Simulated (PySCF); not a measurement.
# C₃H₈FNSi: core binding energies at several levels of theory

Aim: compute the core binding energies of C₃H₈FNSi (`C=C(F)[SiH2]NC`) at several levels, and see how far they spread and what each costs.

The runs use PySCF 2.14.0, with density-fitted response routines of our own; the level of theory stands in each step. All values are computed, except where a source is named. Atoms count from 0, in the outputs and in this text.

**1. The molecule as given**

14 atoms, charge 0, multiplicity 1; geometry from: GFN2-xTB. The atoms were then displaced at random by about 0.01 Å, so the start is not that level's minimum.

Bonds of the start (Å): C0–C1 1.35, C1–F2 1.37, C1–Si3 1.86, Si3–N4 1.74, N4–C5 1.44, C0–H6 1.08, C0–H7 1.05, Si3–H8 1.49, Si3–H9 1.47, N4–H10 1.00, C5–H11 1.10, C5–H12 1.11, C5–H13 1.09.

**2. Relaxing the molecule at PBE0-D3(BJ)/def2-SVP**

The job: settings as JSON, then the geometry in Å.

```
{"job": {"xc": "PBE0", "basis": "def2-SVP", "d3": "d3bj", "grid": 1, "shake": 0.01, "kind": "geom"}, "charge": 0, "multiplicity": 1}
C      2.914380    -0.116920     0.057330
C      1.654630     0.350330    -0.091370
F      1.381960     1.179870    -1.151910
Si     0.203730     0.020250     1.027480
N     -1.151410    -0.021080    -0.068390
C     -2.521660    -0.231070     0.335210
H      3.698310     0.168320    -0.625950
H      3.148040    -0.738680     0.865710
H      0.136240     1.059550     2.099870
H      0.294410    -1.304130     1.663940
H     -1.091630     0.517910    -0.902880
H     -2.527000    -0.892210     1.210690
H     -3.058790     0.703800     0.598360
H     -3.088370    -0.711020    -0.465780
```

Command:

```sh
$ OMP_NUM_THREADS=1 python probes_run.py task.json out
```

One launch serves the whole session: the jobs run in the order shown.

The log of the run:

```text
step   0  E = -562.48374725  max force = 0.036527
step   1  E = -562.48832866  max force = 0.007216
step   2  E = -562.48866062  max force = 0.001857
step   3  E = -562.48871107  max force = 0.001479
step   4  E = -562.48872520  max force = 0.001271
step   5  E = -562.48874594  max force = 0.000459
step   6  E = -562.48875683  max force = 0.000379
optimisation converged
```

Wall time 29 s (1 thread of Intel Xeon 6975P-C, shared host); peak memory 0.5 GiB.

The steps of the relaxation:

| step | energy from step 0 (eV) | largest force component (eV/Å) |
| --- | --- | --- |
| 0 | 0.0000 | 1.8783 |
| 1 | -0.1247 | 0.3711 |
| 2 | -0.1337 | 0.0955 |
| 3 | -0.1351 | 0.0761 |
| 4 | -0.1355 | 0.0654 |
| 5 | -0.1360 | 0.0236 |
| 6 | -0.1363 | 0.0195 |

Close pairs (by a distance rule), those that changed most:

```
  bond  before (Å)  after (Å)  change (Å)
 C0–H7       1.046      1.091      +0.045
C1–Si3       1.862      1.887      +0.026
Si3–H9       1.472      1.494      +0.022
 C1–F2       1.374      1.352      -0.021
 C0–C1       1.352      1.331      -0.020
N4–H10       0.995      1.015      +0.020
Si3–N4       1.743      1.725      -0.019
 C0–H6       1.078      1.094      +0.015
```

The final coordinates are the input of the step that follows.

```csv
at the end point,value
point group (found at 0.08 Å tolerance),C1
"rotational constants (GHz, main isotopes)","6.035, 1.504, 1.306"
dipole moment (D),0.93
```

**3. Core-electron binding energies: SCAN, X2C**

The job: settings as JSON, then the geometry in Å.

```
{"job": {"kind": "xps"}, "charge": 0, "multiplicity": 1}
C      2.859103    -0.248417    -0.104613
C      1.682228     0.374047    -0.121698
F      1.459111     1.351160    -1.029802
Si     0.211733     0.076544     1.023255
N     -1.170737     0.046973    -0.007372
C     -2.525676    -0.205425     0.416488
H      3.655985     0.022634    -0.802949
H      3.039596    -1.047696     0.616438
H      0.196707     1.149623     2.075123
H      0.395460    -1.227715     1.728534
H     -1.090174     0.585972    -0.863529
H     -2.529739    -0.902302     1.270158
H     -3.076031     0.700791     0.736837
H     -3.113138    -0.686750    -0.383350
```

With the program's defaults for keys left out, this is: delta-SCF UKS SCAN, pcX-2 on the ionised atom, pcseg-1 elsewhere, spin-free X2C.

The log of the run:

```text
ground state, core basis on atom 0 (C), 159 functions
  cycle   1  E = -563.67529925  |g| = 5.90e-01
  cycle   2  E = -563.57052506  |g| = 8.95e-01
  cycle   3  E = -563.74664394  |g| = 1.25e-01
  cycle   4  E = -563.75029673  |g| = 4.56e-02
  cycle   5  E = -563.75073968  |g| = 2.25e-02
  cycle   6  E = -563.75085607  |g| = 7.10e-03
  cycle   7  E = -563.75086906  |g| = 1.67e-03
  cycle   8  E = -563.75086787  |g| = 8.87e-04
  cycle   9  E = -563.75086879  |g| = 1.97e-04
  E(ground) = -563.78862699 Eh
hole in C 1s of atom 0
  cycle   1  E = -552.50269875  |g| = 1.50e+00
  cycle   2  E = -550.63611651  |g| = 2.11e+00
  cycle   3  E = -552.66254898  |g| = 8.89e-01
  cycle   4  E = -553.02353372  |g| = 3.40e-01
  cycle   5  E = -553.06961564  |g| = 1.44e-01
  cycle   6  E = -553.07825700  |g| = 3.84e-02
  cycle   7  E = -553.07903987  |g| = 1.60e-02
  cycle   8  E = -553.07916731  |g| = 8.35e-03
  cycle   9  E = -553.07920929  |g| = 3.87e-03
  cycle  10  E = -553.07921986  |g| = 2.30e-03
  cycle  11  E = -553.07922653  |g| = 1.06e-03
  cycle  12  E = -553.07922707  |g| = 4.01e-04
  E(ion) = -553.11620614 Eh   <S^2> = 0.7855   hole on atom = 1.000   binding energy = 290.411 eV
ground state, core basis on atom 1 (C), 159 functions
  cycle   1  E = -563.75470694  |g| = 5.97e-02
  cycle   2  E = -563.75434761  |g| = 4.35e-02
  cycle   3  E = -563.75427088  |g| = 4.66e-02
  cycle   4  E = -563.75482979  |g| = 3.70e-03
  cycle   5  E = -563.75483689  |g| = 1.10e-03
  cycle   6  E = -563.75483587  |g| = 3.08e-04
  E(ground) = -563.79289012 Eh
hole in C 1s of atom 1
  cycle   1  E = -552.43483618  |g| = 1.51e+00
  cycle   2  E = -546.89620164  |g| = 3.12e+00
  cycle   3  E = -552.57863328  |g| = 9.41e-01
  cycle   4  E = -552.90605812  |g| = 5.13e-01
  cycle   5  E = -553.00078634  |g| = 1.62e-01
  cycle   6  E = -553.00910089  |g| = 6.46e-02
  cycle   7  E = -553.01050682  |g| = 2.98e-02
  cycle   8  E = -553.01105119  |g| = 1.35e-02
  cycle   9  E = -553.01124639  |g| = 6.65e-03
  cycle  10  E = -553.01135033  |g| = 4.92e-03
  cycle  11  E = -553.01141698  |g| = 4.61e-03
  cycle  12  E = -553.01145652  |g| = 1.65e-03
  cycle  13  E = -553.01146264  |g| = 9.56e-04
  cycle  14  E = -553.01146481  |g| = 3.38e-04
  E(ion) = -553.04921263 Eh   <S^2> = 0.8371   hole on atom = 1.000   binding energy = 292.350 eV
ground state, core basis on atom 2 (F), 159 functions
  cycle   1  E = -563.79469221  |g| = 1.18e-01
  cycle   2  E = -563.79360863  |g| = 8.54e-02
  cycle   3  E = -563.79343550  |g| = 8.66e-02
  cycle   4  E = -563.79493601  |g| = 1.05e-02
  cycle   5  E = -563.79496083  |g| = 6.60e-04
  cycle   6  E = -563.79496333  |g| = 2.62e-04
  E(ground) = -563.83439163 Eh
hole in F 1s of atom 2
  cycle   1  E = -537.42807118  |g| = 2.58e+00
  cycle   2  E = -535.61022449  |g| = 2.65e+00
  cycle   3  E = -537.37691079  |g| = 1.30e+00
  cycle   4  E = -538.26493746  |g| = 3.85e-01
  cycle   5  E = -538.30312419  |g| = 2.22e-01
  cycle   6  E = -538.32652942  |g| = 9.70e-02
  cycle   7  E = -538.33093002  |g| = 2.74e-02
  cycle   8  E = -538.33130300  |g| = 5.17e-03
  cycle   9  E = -538.33131983  |g| = 1.91e-03
  cycle  10  E = -538.33132415  |g| = 1.16e-03
  cycle  11  E = -538.33132846  |g| = 9.28e-04
  cycle  12  E = -538.33133260  |g| = 7.50e-04
  cycle  13  E = -538.33133820  |g| = 3.91e-04
  E(ion) = -538.37682748 Eh   <S^2> = 0.7595   hole on atom = 1.000   binding energy = 692.736 eV
ground state, core basis on atom 3 (Si), 170 functions
  cycle   1  E = -563.84781942  |g| = 2.96e-01
  cycle   2  E = -563.84607606  |g| = 1.32e-01
  cycle   3  E = -563.84408643  |g| = 1.66e-01
  cycle   4  E = -563.84865441  |g| = 2.11e-02
  cycle   5  E = -563.84873631  |g| = 9.03e-03
  cycle   6  E = -563.84876070  |g| = 9.92e-04
  cycle   7  E = -563.84876092  |g| = 2.50e-04
  E(ground) = -563.84427995 Eh
hole in Si 1s of atom 3
  cycle   1  E = -494.91453612  |g| = 4.35e+00
  cycle   2  E = -494.79229924  |g| = 2.24e+00
  cycle   3  E = -495.40284062  |g| = 9.78e-01
  cycle   4  E = -495.86513817  |g| = 4.42e-01
  cycle   5  E = -495.94134524  |g| = 2.32e-01
  cycle   6  E = -495.96894206  |g| = 6.98e-02
  cycle   7  E = -495.97051699  |g| = 3.41e-02
  cycle   8  E = -495.97094821  |g| = 9.68e-03
  cycle   9  E = -495.97099660  |g| = 2.12e-03
  cycle  10  E = -495.97099996  |g| = 7.01e-04
  cycle  11  E = -495.97099980  |g| = 4.07e-04
  E(ion) = -495.97501335 Eh   <S^2> = 0.7522   hole on atom = 1.000   binding energy = 1846.817 eV
hole in Si 2p of atom 3
  cycle   1  E = -559.57597604  |g| = 1.24e+00
  cycle   2  E = -559.30776920  |g| = 1.21e+00
  cycle   3  E = -559.79559066  |g| = 4.27e-01
  cycle   4  E = -559.88276245  |g| = 1.80e-01
  cycle   5  E = -559.89638582  |g| = 8.63e-02
  cycle   6  E = -559.89982474  |g| = 3.11e-02
  cycle   7  E = -559.90021124  |g| = 9.84e-03
  cycle   8  E = -559.90025038  |g| = 2.82e-03
  cycle   9  E = -559.90025449  |g| = 4.35e-04
  E(ion) = -559.90702015 Eh   <S^2> = 0.7518   hole on atom = 1.003   binding energy = 107.138 eV
  2p3/2 = 106.954 eV   2p1/2 = 107.579 eV
ground state, core basis on atom 4 (N), 159 functions
  cycle   1  E = -563.76382383  |g| = 7.60e-02
  cycle   2  E = -563.76381629  |g| = 2.63e-02
  cycle   3  E = -563.76379623  |g| = 2.92e-02
  cycle   4  E = -563.76396908  |g| = 5.38e-03
  cycle   5  E = -563.76397711  |g| = 7.02e-04
  cycle   6  E = -563.76397517  |g| = 2.93e-04
  E(ground) = -563.79954170 Eh
hole in N 1s of atom 4
  cycle   1  E = -548.19104217  |g| = 1.87e+00
  cycle   2  E = -547.25205468  |g| = 2.20e+00
  cycle   3  E = -548.80661321  |g| = 4.62e-01
  cycle   4  E = -548.84978418  |g| = 2.89e-01
  cycle   5  E = -548.89078124  |g| = 1.41e-01
  cycle   6  E = -548.90020935  |g| = 3.41e-02
  cycle   7  E = -548.90078701  |g| = 5.96e-03
  cycle   8  E = -548.90080770  |g| = 3.06e-03
  cycle   9  E = -548.90081211  |g| = 2.19e-03
  cycle  10  E = -548.90081353  |g| = 5.08e-04
  cycle  11  E = -548.90081455  |g| = 2.72e-04
  E(ion) = -548.93525583 Eh   <S^2> = 0.7652   hole on atom = 1.000   binding energy = 404.478 eV
ground state, core basis on atom 5 (C), 159 functions
  cycle   1  E = -563.74944256  |g| = 5.61e-02
  cycle   2  E = -563.74943423  |g| = 1.19e-02
  cycle   3  E = -563.74938601  |g| = 1.85e-02
  cycle   4  E = -563.74946576  |g| = 4.08e-03
  cycle   5  E = -563.74946985  |g| = 4.43e-04
  E(ground) = -563.78626302 Eh
hole in C 1s of atom 5
  cycle   1  E = -552.47563652  |g| = 1.50e+00
  cycle   2  E = -549.79937823  |g| = 2.42e+00
  cycle   3  E = -550.64996712  |g| = 1.61e+00
  cycle   4  E = -552.94065760  |g| = 4.49e-01
  cycle   5  E = -553.00718985  |g| = 2.31e-01
  cycle   6  E = -553.01948807  |g| = 1.43e-01
  cycle   7  E = -553.02792762  |g| = 4.10e-02
  cycle   8  E = -553.02868814  |g| = 1.51e-02
  cycle   9  E = -553.02881374  |g| = 5.92e-03
  cycle  10  E = -553.02883135  |g| = 2.82e-03
  cycle  11  E = -553.02883677  |g| = 9.88e-04
  cycle  12  E = -553.02883754  |g| = 3.90e-04
  E(ion) = -553.06469155 Eh   <S^2> = 0.7704   hole on atom = 1.000   binding energy = 291.749 eV
```

Run time: 32 s. Hardware: 1 thread of Intel Xeon 6975P-C, shared host; peak memory 0.65 GiB.

Binding energies by hole, beside the orbital energy of the ground state; the difference holds orbital relaxation and, for a density functional, its self-interaction error:

```csv
hole,stands for,environment,ΔSCF (eV; 2p as the shell's mean),−ε (eV),⟨S²⟩
C1s on C0,C0,terminal =CH2 carbon,290.41,273.7,0.785
C1s on C1,C1,fully substituted alkene carbon bonded to F,292.35,275.7,0.837
F1s on F2,F2,vinylic fluorine,692.74,667.1,0.760
Si1s on Si3,Si3,"silicon bonded to C, N, 2 H",1846.82,1793.6,0.752
Si2p on Si3,Si3,"silicon bonded to C, N, 2 H",107.16,96.4,0.752
N1s on N4,N4,"nitrogen bonded to C, Si, H",404.48,385.6,0.765
C1s on C5,C5,methyl carbon bonded to N,291.75,274.4,0.770
```

With the spin-orbit splitting: Si3 2p3/2 106.95, 2p1/2 107.58 eV. The table gives each 2p level as the mean over the whole 2p shell (two parts 2p3/2, one part 2p1/2), which differs a little from the single hole in the log.

**4. Core holes by ΔSCF: B3LYP, X2C**

Same as in step 3 but for these lines:

```diff
@@ -1,2 +1,2 @@
-{"job": {"kind": "xps"}, "charge": 0, "multiplicity": 1}
+{"job": {"kind": "xps", "xc": "B3LYP"}, "charge": 0, "multiplicity": 1}
 C      2.859103    -0.248417    -0.104613
```

With the program's defaults for keys left out, this is: delta-SCF UKS B3LYP, pcX-2 on the ionised atom, pcseg-1 elsewhere, spin-free X2C.

The log of the run:

```text
ground state, core basis on atom 0 (C), 159 functions
  cycle   1  E = -563.83202503  |g| = 5.47e-01
  cycle   2  E = -563.76460999  |g| = 7.91e-01
  cycle   3  E = -563.89258691  |g| = 8.94e-02
  cycle   4  E = -563.89434730  |g| = 3.53e-02
  cycle   5  E = -563.89462854  |g| = 1.15e-02
  cycle   6  E = -563.89465528  |g| = 4.77e-03
  cycle   7  E = -563.89465905  |g| = 3.54e-04
  E(ground) = -563.89439516 Eh
hole in C 1s of atom 0
  cycle   1  E = -552.64840609  |g| = 1.51e+00
  cycle   2  E = -550.87189657  |g| = 2.09e+00
  cycle   3  E = -552.84769629  |g| = 8.50e-01
  cycle   4  E = -553.17609566  |g| = 2.89e-01
  cycle   5  E = -553.21120435  |g| = 1.12e-01
  cycle   6  E = -553.21661645  |g| = 2.17e-02
  cycle   7  E = -553.21682214  |g| = 1.18e-02
  cycle   8  E = -553.21688529  |g| = 3.62e-03
  cycle   9  E = -553.21689300  |g| = 1.56e-03
  cycle  10  E = -553.21689614  |g| = 8.77e-04
  cycle  11  E = -553.21689642  |g| = 4.11e-04
  E(ion) = -553.21664936 Eh   <S^2> = 0.7674   hole on atom = 1.000   binding energy = 290.556 eV
ground state, core basis on atom 1 (C), 159 functions
  cycle   1  E = -563.89801620  |g| = 4.70e-02
  cycle   2  E = -563.89776452  |g| = 4.18e-02
  cycle   3  E = -563.89804799  |g| = 2.13e-02
  cycle   4  E = -563.89815057  |g| = 4.62e-03
  cycle   5  E = -563.89815566  |g| = 5.02e-04
  cycle   6  E = -563.89815534  |g| = 1.18e-04
  E(ground) = -563.89822704 Eh
hole in C 1s of atom 1
  cycle   1  E = -552.58431463  |g| = 1.51e+00
  cycle   2  E = -549.41776082  |g| = 2.69e+00
  cycle   3  E = -552.72104578  |g| = 1.01e+00
  cycle   4  E = -553.08263723  |g| = 4.20e-01
  cycle   5  E = -553.14438874  |g| = 1.45e-01
  cycle   6  E = -553.14952179  |g| = 7.97e-02
  cycle   7  E = -553.15228655  |g| = 1.25e-02
  cycle   8  E = -553.15238137  |g| = 5.35e-03
  cycle   9  E = -553.15241258  |g| = 2.32e-03
  cycle  10  E = -553.15243186  |g| = 1.29e-03
  cycle  11  E = -553.15243910  |g| = 7.78e-04
  cycle  12  E = -553.15243973  |g| = 2.30e-04
  E(ion) = -553.15248430 Eh   <S^2> = 0.7806   hole on atom = 1.000   binding energy = 292.407 eV
ground state, core basis on atom 2 (F), 159 functions
  cycle   1  E = -563.94389327  |g| = 8.48e-02
  cycle   2  E = -563.94354869  |g| = 6.13e-02
  cycle   3  E = -563.94386447  |g| = 4.09e-02
  cycle   4  E = -563.94410041  |g| = 3.53e-03
  cycle   5  E = -563.94410385  |g| = 9.50e-04
  cycle   6  E = -563.94410449  |g| = 1.84e-04
  E(ground) = -563.94368746 Eh
hole in F 1s of atom 2
  cycle   1  E = -537.58933432  |g| = 2.60e+00
  cycle   2  E = -535.86299522  |g| = 2.64e+00
  cycle   3  E = -537.70037606  |g| = 1.22e+00
  cycle   4  E = -538.45409249  |g| = 3.37e-01
  cycle   5  E = -538.48548646  |g| = 1.60e-01
  cycle   6  E = -538.49650720  |g| = 6.43e-02
  cycle   7  E = -538.49836166  |g| = 2.09e-02
  cycle   8  E = -538.49856026  |g| = 3.19e-03
  cycle   9  E = -538.49856613  |g| = 6.44e-04
  cycle  10  E = -538.49856582  |g| = 2.94e-04
  E(ion) = -538.49830052 Eh   <S^2> = 0.7550   hole on atom = 1.000   binding energy = 692.404 eV
ground state, core basis on atom 3 (Si), 170 functions
  cycle   1  E = -563.96421710  |g| = 1.71e-01
  cycle   2  E = -563.96393827  |g| = 7.52e-02
  cycle   3  E = -563.96403167  |g| = 6.65e-02
  cycle   4  E = -563.96472740  |g| = 1.00e-02
  cycle   5  E = -563.96474273  |g| = 2.14e-03
  cycle   6  E = -563.96474271  |g| = 4.97e-04
  E(ground) = -563.96459790 Eh
hole in Si 1s of atom 3
  cycle   1  E = -495.06832244  |g| = 4.39e+00
  cycle   2  E = -495.28831947  |g| = 2.07e+00
  cycle   3  E = -495.85076941  |g| = 7.42e-01
  cycle   4  E = -496.08065513  |g| = 3.50e-01
  cycle   5  E = -496.13450660  |g| = 1.31e-01
  cycle   6  E = -496.14290889  |g| = 2.72e-02
  cycle   7  E = -496.14318042  |g| = 1.12e-02
  cycle   8  E = -496.14322996  |g| = 3.47e-03
  cycle   9  E = -496.14323619  |g| = 3.77e-04
  E(ion) = -496.14308617 Eh   <S^2> = 0.7517   hole on atom = 1.000   binding energy = 1845.517 eV
hole in Si 2p of atom 3
  cycle   1  E = -559.69807882  |g| = 1.23e+00
  cycle   2  E = -559.63064782  |g| = 1.06e+00
  cycle   3  E = -559.97931092  |g| = 2.95e-01
  cycle   4  E = -560.01838433  |g| = 1.21e-01
  cycle   5  E = -560.02462136  |g| = 4.69e-02
  cycle   6  E = -560.02565087  |g| = 1.32e-02
  cycle   7  E = -560.02572508  |g| = 3.36e-03
  cycle   8  E = -560.02573076  |g| = 7.24e-04
  cycle   9  E = -560.02573148  |g| = 2.02e-04
  E(ion) = -560.02559153 Eh   <S^2> = 0.7522   hole on atom = 1.002   binding energy = 107.186 eV
  2p3/2 = 106.957 eV   2p1/2 = 107.577 eV
ground state, core basis on atom 4 (N), 159 functions
  cycle   1  E = -563.90598333  |g| = 5.46e-02
  cycle   2  E = -563.90594079  |g| = 2.56e-02
  cycle   3  E = -563.90595914  |g| = 2.47e-02
  cycle   4  E = -563.90608397  |g| = 2.56e-03
  cycle   5  E = -563.90608650  |g| = 3.87e-04
  E(ground) = -563.90597320 Eh
hole in N 1s of atom 4
  cycle   1  E = -548.34382433  |g| = 1.88e+00
  cycle   2  E = -547.78964630  |g| = 2.04e+00
  cycle   3  E = -549.00996596  |g| = 3.12e-01
  cycle   4  E = -549.03730517  |g| = 1.24e-01
  cycle   5  E = -549.04377486  |g| = 5.69e-02
  cycle   6  E = -549.04530619  |g| = 1.04e-02
  cycle   7  E = -549.04536018  |g| = 2.08e-03
  cycle   8  E = -549.04536369  |g| = 7.36e-04
  cycle   9  E = -549.04536386  |g| = 5.69e-04
  cycle  10  E = -549.04536365  |g| = 1.38e-04
  E(ion) = -549.04515701 Eh   <S^2> = 0.7586   hole on atom = 1.000   binding energy = 404.383 eV
ground state, core basis on atom 5 (C), 159 functions
  cycle   1  E = -563.89288146  |g| = 4.66e-02
  cycle   2  E = -563.89278017  |g| = 3.26e-02
  cycle   3  E = -563.89293289  |g| = 1.77e-02
  cycle   4  E = -563.89299485  |g| = 3.31e-03
  cycle   5  E = -563.89299909  |g| = 2.57e-04
  E(ground) = -563.89275578 Eh
hole in C 1s of atom 5
  cycle   1  E = -552.62214643  |g| = 1.51e+00
  cycle   2  E = -550.99499636  |g| = 2.23e+00
  cycle   3  E = -553.01404980  |g| = 5.42e-01
  cycle   4  E = -553.12880598  |g| = 3.06e-01
  cycle   5  E = -553.16562298  |g| = 8.44e-02
  cycle   6  E = -553.16810806  |g| = 3.12e-02
  cycle   7  E = -553.16850552  |g| = 1.05e-02
  cycle   8  E = -553.16855660  |g| = 3.63e-03
  cycle   9  E = -553.16856471  |g| = 1.02e-03
  cycle  10  E = -553.16856460  |g| = 6.06e-04
  cycle  11  E = -553.16856493  |g| = 3.19e-04
  E(ion) = -553.16832922 Eh   <S^2> = 0.7603   hole on atom = 1.000   binding energy = 291.827 eV
```

Run time: 41 s. Hardware: 1 thread of Intel Xeon 6975P-C, shared host; peak memory 0.73 GiB.

Binding energies by hole, beside the orbital energy of the ground state; the difference holds orbital relaxation and, for a density functional, its self-interaction error:

| hole | stands for | environment | ΔSCF (eV; 2p as the shell's mean) | −ε (eV) | ⟨S²⟩ |
| --- | --- | --- | --- | --- | --- |
| C1s on C0 | C0 | terminal =CH2 carbon | 290.56 | 277.1 | 0.767 |
| C1s on C1 | C1 | fully substituted alkene carbon bonded to F | 292.41 | 279.0 | 0.781 |
| F1s on F2 | F2 | vinylic fluorine | 692.40 | 672.5 | 0.755 |
| Si1s on Si3 | Si3 | silicon bonded to C, N, 2 H | 1845.52 | 1803.1 | 0.752 |
| Si2p on Si3 | Si3 | silicon bonded to C, N, 2 H | 107.16 | 99.0 | 0.752 |
| N1s on N4 | N4 | nitrogen bonded to C, Si, H | 404.38 | 389.3 | 0.759 |
| C1s on C5 | C5 | methyl carbon bonded to N | 291.83 | 277.8 | 0.760 |

With the spin-orbit splitting: Si3 2p3/2 106.96, 2p1/2 107.58 eV. The table gives each 2p level as the mean over the whole 2p shell (two parts 2p3/2, one part 2p1/2), which differs a little from the single hole in the log.

(Part 1 of 4 ends here.)
